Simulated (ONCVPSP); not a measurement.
**Pseudopotential generation for Si: ONCV, PBE**

Aim: build the potential from the settings below, then test how well it stands in for the atom: other configurations, scattering, ghost states and the plane-wave cutoff that it needs.

The numbers are computed with ONCVPSP 4.0.1.1 (patched build) (PBE, scalar-relativistic, spin-unpolarised reference atom).

## (1) The atom and the settings

Typed settings, in words:

- element: silicon (Si, Z = 14)
- type: optimised norm-conserving Vanderbilt (ONCV)
- frozen core: [Ne]
- valence charge: 4
- reference configuration: 3s2 3p2
- partial waves: 3s: rc 1.55 bohr, ncon 4, nbas 8, qcut 5.3 1/bohr, 2 projectors, debl 1.1 Ha; 3p: rc 1.60 bohr, ncon 5, nbas 8, qcut 4.9 1/bohr, 2 projectors, debl 3.9 Ha; d scattering state at 0.34 Ha: rc 1.35 bohr, ncon 3, nbas 7, qcut 7.8 1/bohr, 2 projectors, debl 2.1 Ha
- local potential: polynomial inside 1.05 bohr (lpopt 5, dvloc0 4 Ha)
- core correction: polynomial model core, fcfact 0.6

The outer shells as boxes (Hund's rule for the drawing; the calculation is spin-unpolarised):

```
[Ne] core
3s [↑↓]
3p [↑ ][↑ ][  ]
```

An earlier all-electron run gives the scale for the radii.

All-electron outer shells of the reference configuration (PBE, scalar-relativistic, ld1.x):

```
shell  level (eV)  outermost node (bohr)  outermost maximum (bohr)
   2s     -139.50                   0.15                      0.45
   2p      -95.56                      –                      0.39
   3s      -10.81                   0.72                      1.80
   3p       -4.08                   0.72                      2.17
```

## (2) The generation run

The input, Si.dat:

```
# ATOM AND REFERENCE CONFIGURATION
# atsym  z   nc   nv     iexc    psfile
  Si 14.00    3    2        4      upf
#
#   n    l    f
    1    0    2.00
    2    0    2.00
    2    1    6.00
    3    0    2.00
    3    1    2.00
#
# PSEUDOPOTENTIAL AND OPTIMIZATION
# lmax
    2
#
#   l,   rc,      ep,       ncon, nbas, qcut
    0    1.55    0.00    4    8    5.30
    1    1.60    0.00    5    8    4.90
    2    1.35    0.34    3    7    7.80
#
# LOCAL POTENTIAL
# lloc, lpopt,  rc(5),   dvloc0
    4    5    1.05    4.00
#
# VANDERBILT-KLEINMAN-BYLANDER PROJECTORs
# l, nproj, debl
    0    2    1.10
    1    2    3.90
    2    2    2.10
#
# MODEL CORE CHARGE
# icmod, fcfact, rcfact
    1    0.60    0.00
#
# LOG DERIVATIVE ANALYSIS
# epsh1, epsh2, depsh
   -2.00    5.00    0.02
#
# OUTPUT GRID
# rlmax, drl
    6.00    0.01
#
# TEST CONFIGURATIONS
# ncnf
    4
# nvcnf
#   n    l    f
    2
    3    0    2.00
    3    1    1.00
#
    2
    3    0    2.00
    3    1    0.00
#
    2
    3    0    1.00
    3    1    0.00
#
    2
    3    0    2.00
    3    1    1.50
#
```

Started as:

```
oncvpsp.x < Si.dat > Si.out
```

The output, Si.out (without the consistency checks and plot data):

```text
ONCVPSP  (Optimized Norm-Conservinng Vanderbilt PSeudopotential)
scalar-relativistic version 4.0.1.1, modified

#   n    l    f        energy (Ha)
    1    0    2.00    -6.5631993E+01
    2    0    2.00    -5.1265474E+00
    2    1    6.00    -3.5117357E+00
    3    0    2.00    -3.9736459E-01
    3    1    2.00    -1.4998149E-01

Reference configufation results
  iterations    26
  all-electron total energy (Ha)   -2.89836820D+02

Begin loop to  construct optimized pseudo wave functions
and semi-local pseudopoentials for all angular momenta

   Wellstate for l =  0  n =  4
     eigenvalue =   0.7026
     asymptotic potential =   1.2026
     half-point radius =  3.6971

Calculating optimized projector #   1

 for l=   0

    Fraction of norm inside rc  0.240897
    Optimizing pswf for qcut=   5.29 a_B^-1,  ecut=  14.01 Ha
    Residual kinetic energy error=  3.17D-05 Ha

    Energy error per electron        Cutoff
         Ha          eV             Ha
         0.01000     0.27211        5.28
         0.00100     0.02721        8.00
         0.00010     0.00272       10.50
         0.00001     0.00027       60.70

Calculating optimized projector #   2

 for l=   0

    Fraction of norm inside rc  0.153999
    Optimizing pswf for qcut=   5.29 a_B^-1,  ecut=  14.01 Ha
    Residual kinetic energy error=  8.73D-04 Ha

    Energy error per electron        Cutoff
         Ha          eV             Ha
         0.01000     0.27211        8.56
         0.00100     0.02721       13.74
         0.00010     0.00272       47.45
         0.00001     0.00027       95.42

   Wellstate for l =  1  n =  5
     eigenvalue =   3.7500
     asymptotic potential =   4.2500
     half-point radius =  2.9736

Calculating optimized projector #   1

 for l=   1

    Fraction of norm inside rc  0.140704
    Optimizing pswf for qcut=   4.90 a_B^-1,  ecut=  12.02 Ha
    Residual kinetic energy error=  1.64D-03 Ha

    Energy error per electron        Cutoff
         Ha          eV             Ha
         0.01000     0.27211        2.18
         0.00100     0.02721       23.45
         0.00010     0.00272       67.55
         0.00001     0.00027       78.99

Calculating optimized projector #   2

 for l=   1

    Fraction of norm inside rc  0.124315
    Optimizing pswf for qcut=   4.90 a_B^-1,  ecut=  12.02 Ha
    Residual kinetic energy error=  9.68D-02 Ha

    Energy error per electron        Cutoff
         Ha          eV             Ha
         0.01000     0.27211       79.29
         0.00100     0.02721       98.36
         0.00010     0.00272      108.82
         0.00001     0.00027      131.70

   Wellstate for l =  2  n =  3
     eigenvalue =   0.3400
     asymptotic potential =   0.8400
     half-point radius =  3.9145

   Wellstate for l =  2  n =  4
     eigenvalue =   2.4400
     asymptotic potential =   2.9400
     half-point radius =  2.5789

Calculating optimized projector #   1

 for l=   2

    Fraction of norm inside rc  0.080530
    Optimizing pswf for qcut=   7.79 a_B^-1,  ecut=  30.31 Ha
    Residual kinetic energy error=  1.95D-05 Ha

    Energy error per electron        Cutoff
         Ha          eV             Ha
         0.01000     0.27211       11.24
         0.00100     0.02721       19.75
         0.00010     0.00272       26.05
         0.00001     0.00027       40.97

Calculating optimized projector #   2

 for l=   2

    Fraction of norm inside rc  0.250935
    Optimizing pswf for qcut=   7.79 a_B^-1,  ecut=  30.31 Ha
    Residual kinetic energy error=  5.72D-04 Ha

    Energy error per electron        Cutoff
         Ha          eV             Ha
         0.01000     0.27211       21.91
         0.00100     0.02721       28.80
         0.00010     0.00272       46.94
         0.00001     0.00027      111.74

Construct Vanderbilt / Kleinmman-Bylander projectors

B matrix Hermiticity error, ll=   0
   1   2    4.5522E-05

  Orthonormal projector coefficients -7.8705E+00  2.5166E+00

B matrix Hermiticity error, ll=   1
   1   2   -1.3864E-04

  Orthonormal projector coefficients  3.3507E+01  1.5852E+00

B matrix Hermiticity error, ll=   2
   1   2    5.6501E-05

  Orthonormal projector coefficients -4.4379E+00 -9.6976E-01

Model core correction analysis
  based on d2Exc/dn_idn_j

d2excae - all-electron derivatives

   -1.136596D-02   -5.456303D-03
   -6.105787D-03   -2.986803D-03

d2excps - pseudofunction derivatives with no core correction

   -1.482420D-02   -7.469388D-03
   -7.806392D-03   -4.004740D-03

rms 2nd derivative error    2.232720E-03

Polynomial model core charge

d2excps - pseudofunction derivatives with core correction

   -1.195746D-02   -5.740115D-03
   -6.389634D-03   -3.096062D-03

rms 2nd derivative error    3.615667E-04

Pseudoatom total energy   -3.775653

Diagnostic tests using Vanderbilt-Kleinman-Bylander pseudopotentials
  1 or more projectors used as specified by nproj input data

   l    rcore       rmatch      e in        delta e   norm test  slope test

   0   1.5589620   1.6062955  -0.3973646  -0.0000009   1.0000309   1.0000174
run_diag: lschvkbbe ERROR   2   1   0  60  7.02635422E-01  5.82371880E-01
   0   1.5589620   1.6062955   0.7026354  -0.1202635   0.0575123   0.0696578

   1   1.6062955   1.6550661  -0.1499815   0.0000022   1.0000204   1.0000149
   1   1.6062955   1.6550661   3.7500185   0.0000086   1.0002203   1.0002203

   2   1.3504671   1.3914702   0.3400000  -0.0000870   1.0000424   1.0000424
   2   1.3504671   1.3914702   2.4400000   0.0000042   1.0001286   1.0001286

 Testing for bound ghosts
   n   l    E NL Schr. Eq   E Basis Diag.   E Cutoff

       0                       -3.556770    106.98  WARNING - GHOST(-)
   1   0       -0.397366       -0.381238    106.98

   2   1       -0.149979       -0.107120    116.25

 Testing for highly-localized positive-energy ghosts
       l    <radius>/rc     E Basis Diag.   E Cutoff

Test configuration 0

   n   l     f        eae           eps        diff
   1   0  2.0000  -65.63199305
   2   0  2.0000   -5.12654738
   2   1  6.0000   -3.51173570
   3   0  2.0000   -0.39736459   -0.39736551   -9.22D-07
   3   1  2.0000   -0.14998149   -0.14997932    2.16D-06

    Total energies and differences
      AE_ref= -2.89836820D+02  AE_tst= -2.89836820D+02  dif=  0.00D+00
      PS_ref= -3.77565341D+00  PS_tst= -3.77565341D+00  dif=  9.77D-15
      PSP excitation error= -9.77D-15

Test configuration 1

   n   l     f        eae           eps        diff
   1   0  2.0000  -65.98789348
   2   0  2.0000   -5.47570426
   2   1  6.0000   -3.86146401
   3   0  2.0000   -0.69950321   -0.69938414    1.19D-04
   3   1  1.0000   -0.42834919   -0.42824743    1.02D-04

    Total energies and differences
      AE_ref= -2.89836820D+02  AE_tst= -2.89552380D+02  dif=  2.84D-01
      PS_ref= -3.77565341D+00  PS_tst= -3.49123908D+00  dif=  2.84D-01
      PSP excitation error=  2.60D-05

Test configuration 2

   n   l     f        eae           eps        diff
   1   0  2.0000  -66.43699071
   2   0  2.0000   -5.90942986
   2   1  6.0000   -4.29635628
   3   0  2.0000   -1.04868596   -1.04823533    4.51D-04

    Total energies and differences
      AE_ref= -2.89836820D+02  AE_tst= -2.88964655D+02  dif=  8.72D-01
      PS_ref= -3.77565341D+00  PS_tst= -2.90371179D+00  dif=  8.72D-01
      PSP excitation error=  2.24D-04

Test configuration 3

   n   l     f        eae           eps        diff
   1   0  2.0000  -67.01663042
   2   0  2.0000   -6.46352154
   2   1  6.0000   -4.85157200
   3   0  1.0000   -1.45115744   -1.44942473    1.73D-03

    Total energies and differences
      AE_ref= -2.89836820D+02  AE_tst= -2.87716225D+02  dif=  2.12D+00
      PS_ref= -3.77565341D+00  PS_tst= -1.65622120D+00  dif=  2.12D+00
      PSP excitation error=  1.16D-03

Test configuration 4

   n   l     f        eae           eps        diff
   1   0  2.0000  -65.79727539
   2   0  2.0000   -5.28940404
   2   1  6.0000   -3.67481114
   3   0  2.0000   -0.54123268   -0.54119457    3.81D-05
   3   1  1.5000   -0.28211053   -0.28207722    3.33D-05

    Total energies and differences
      AE_ref= -2.89836820D+02  AE_tst= -2.89729458D+02  dif=  1.07D-01
      PS_ref= -3.77565341D+00  PS_tst= -3.66829370D+00  dif=  1.07D-01
      PSP excitation error=  2.32D-06
```

Run time: 4.5 s. Hardware: 1 thread of Neoverse-N1, shared host.

All-electron and pseudo partial waves u(r) = r·R(r), from the program's wave files:

| r (bohr) | 3p AE | 3p PS |
| --- | --- | --- |
| 0.080 | -0.0739 | 0.0035 |
| 0.160 | -0.1761 | 0.0133 |
| 0.240 | -0.2401 | 0.0276 |
| 0.320 | -0.2588 | 0.0449 |
| 0.400 | -0.2407 | 0.0655 |
| 0.480 | -0.1971 | 0.0903 |
| 0.560 | -0.1375 | 0.1203 |
| 0.640 | -0.0693 | 0.1548 |
| 0.720 | 0.0025 | 0.1913 |
| 0.800 | 0.0743 | 0.2268 |
| 0.880 | 0.1437 | 0.2594 |
| 0.960 | 0.2093 | 0.2895 |
| 1.040 | 0.2701 | 0.3194 |
| 1.120 | 0.3257 | 0.3516 |
| 1.200 | 0.3759 | 0.3871 |
| 1.280 | 0.4210 | 0.4246 |
| 1.360 | 0.4609 | 0.4617 |
| 1.440 | 0.4960 | 0.4961 |
| 1.520 | 0.5262 | 0.5262 |
| 1.600 | 0.5517 | 0.5517 |
| 1.680 | 0.5729 | 0.5729 |
| 1.760 | 0.5899 | 0.5899 |
| 1.840 | 0.6031 | 0.6031 |
| 1.920 | 0.6128 | 0.6128 |
| 2.000 | 0.6193 | 0.6193 |
| 2.080 | 0.6230 | 0.6230 |

Densities times 4π (e/bohr³); a dash where the program caps the true core:

| r (bohr) | pseudo valence | true core | model core |
| --- | --- | --- | --- |
| 0.080 | 0.02896 | – | 12.76 |
| 0.240 | 0.06708 | – | 12.54 |
| 0.400 | 0.1296 | – | 11.51 |
| 0.560 | 0.2272 | – | 9.407 |
| 0.720 | 0.3578 | – | 6.576 |
| 0.880 | 0.4816 | 5.096 | 3.786 |
| 1.040 | 0.5744 | 1.835 | 1.739 |
| 1.200 | 0.6426 | 0.6605 | 0.6602 |
| 1.360 | 0.6799 | 0.2394 | 0.2394 |
| 1.520 | 0.6685 | 0.08792 | 0.08792 |
| 1.680 | 0.6134 | 0.03255 | 0.03255 |
| 1.840 | 0.536 | 0.01214 | 0.01214 |
| 2.000 | 0.4527 | 0.004567 | 0.004567 |

## (3) The configuration tests of the same run

The tests as a table, with energies relative to 3s2 3p2.

| valence configuration | charge | ΔE all-electron (eV) | error AE − PS (meV) |
| --- | --- | --- | --- |
| 3s2 3p1 | +1 | 7.740 | +0.7 |
| 3s2 3p0 | +2 | 23.733 | +6.1 |
| 3s1 3p0 | +3 | 57.704 | +32 |
| 3s2 3p1.5 | +0.5 | 2.921 | +0.1 |

## (4) Logarithmic derivatives

Taken from the files of the generation run. The phase is arctan(r·R′/R) of the radial function R, unwrapped, with energies in Ha. A pole is an energy at which the radial function vanishes at the test radius. The pseudo phase is shifted by a multiple of π to meet the all-electron one at the reference energy. Levels narrower than the energy grid can be missing from the poles. The last column is the largest difference on the grid between −0.5 and +0.5 Ha.

| channel | radius (bohr) | reference (Ha) | poles AE | poles PS | window around the reference with phases within 0.05 rad (Ha) | largest difference near zero (rad) |
| --- | --- | --- | --- | --- | --- | --- |
| s | 1.58 | -0.40 | 3.01 | 3.03 | the whole range | 0.000 |
| p | 1.63 | -0.15 | 3.07 | 3.06 | the whole range | 0.003 |
| d | 1.37 | 0.34 | 4.24 | 4.24 | the whole range | 0.000 |

Phases (rad) along the scan:

| E (Ha) | p AE | p PS | d AE | d PS |
| --- | --- | --- | --- | --- |
| -1.98 | 1.096 | 1.076 | 1.085 | 1.085 |
| -1.62 | 1.008 | 0.992 | 1.032 | 1.032 |
| -1.26 | 0.878 | 0.867 | 0.961 | 0.961 |
| -0.90 | 0.674 | 0.666 | 0.866 | 0.866 |
| -0.54 | 0.336 | 0.333 | 0.732 | 0.732 |
| -0.18 | -0.157 | -0.157 | 0.536 | 0.536 |
| 0.18 | -0.641 | -0.642 | 0.252 | 0.252 |
| 0.54 | -0.966 | -0.970 | -0.119 | -0.119 |
| 0.90 | -1.163 | -1.168 | -0.503 | -0.503 |
| 1.26 | -1.289 | -1.294 | -0.810 | -0.810 |
| 1.62 | -1.376 | -1.380 | -1.026 | -1.026 |
| 1.98 | -1.440 | -1.443 | -1.176 | -1.176 |
| 2.34 | -1.490 | -1.493 | -1.282 | -1.282 |
| 2.70 | -1.533 | -1.534 | -1.362 | -1.362 |
| 3.06 | -1.570 | -1.571 | -1.425 | -1.425 |
| 3.42 | -1.605 | -1.606 | -1.476 | -1.476 |
| 3.78 | -1.640 | -1.640 | -1.520 | -1.520 |
| 4.14 | -1.677 | -1.678 | -1.560 | -1.560 |
| 4.50 | -1.719 | -1.722 | -1.597 | -1.597 |
| 4.86 | -1.770 | -1.781 | -1.634 | -1.634 |

## (5) Convergence and ghost test

From the same output: the cutoffs (Ha) at which the residual kinetic energy of the hardest occupied pseudo-wave falls to 1 and 0.1 mHa per electron are 23 Ha and 68 Ha.

The program's own ghost test: GHOST(-) flagged for s at -96.8 eV; no localised positive-energy state flagged.

Cutoff (Ha) at which the first wave of each channel reaches a given error (Ha per electron):

| error | s | p | d |
| --- | --- | --- | --- |
| 1.0e-02 | 5.3 | 2.2 | 11.2 |
| 3.2e-03 | 6.8 | 3.0 | 15.7 |
| 1.0e-03 | 8.0 | 23.4 | 19.7 |
| 3.2e-04 | 9.1 | 58.0 | 23.1 |
| 1.0e-04 | 10.5 | 67.5 | 26.0 |
| 3.2e-05 | 13.6 | 73.8 | 29.1 |
| 1.0e-05 | 60.7 | 79.0 | 41.0 |

## (6) What came out

```
                                                quantity                 value
  cutoffs for 1 and 0.1 mHa per electron, occupied waves       23 Ha and 68 Ha
                                            bound ghosts        s at -96.78 eV
                                          GHOST(+) flags    none at low energy
                            largest test error (AE − PS)  +32 meV, for 3s1 3p0
largest phase difference near zero energy, channels read             0.003 rad
 rms error of d²Exc/dn², without and with the model core     2.23 and 0.36 mHa
```

**Reading.** A bound ghost (s) makes it unfit for use: electrons can fall into a state that the atom doesn't have. By total energies transferability is fair: the largest error is 32 meV on 57.7 eV, for 3s1 3p0. That test lies far up in energy; among those under 40 eV, nearer to bonding, the largest error is 6.1 meV. By its cutoff, 23 Ha for the looser tolerance, it is of middling hardness. The tighter tolerance needs 68 Ha, and converged work needs a cutoff nearer that. At the looser tolerance the 3p wave is the slowest; 3s needs 8 Ha. Near zero energy the phases of the channels with partial waves agree within 0.003 rad. These are tests on the free atom; a crystal test is still owed.
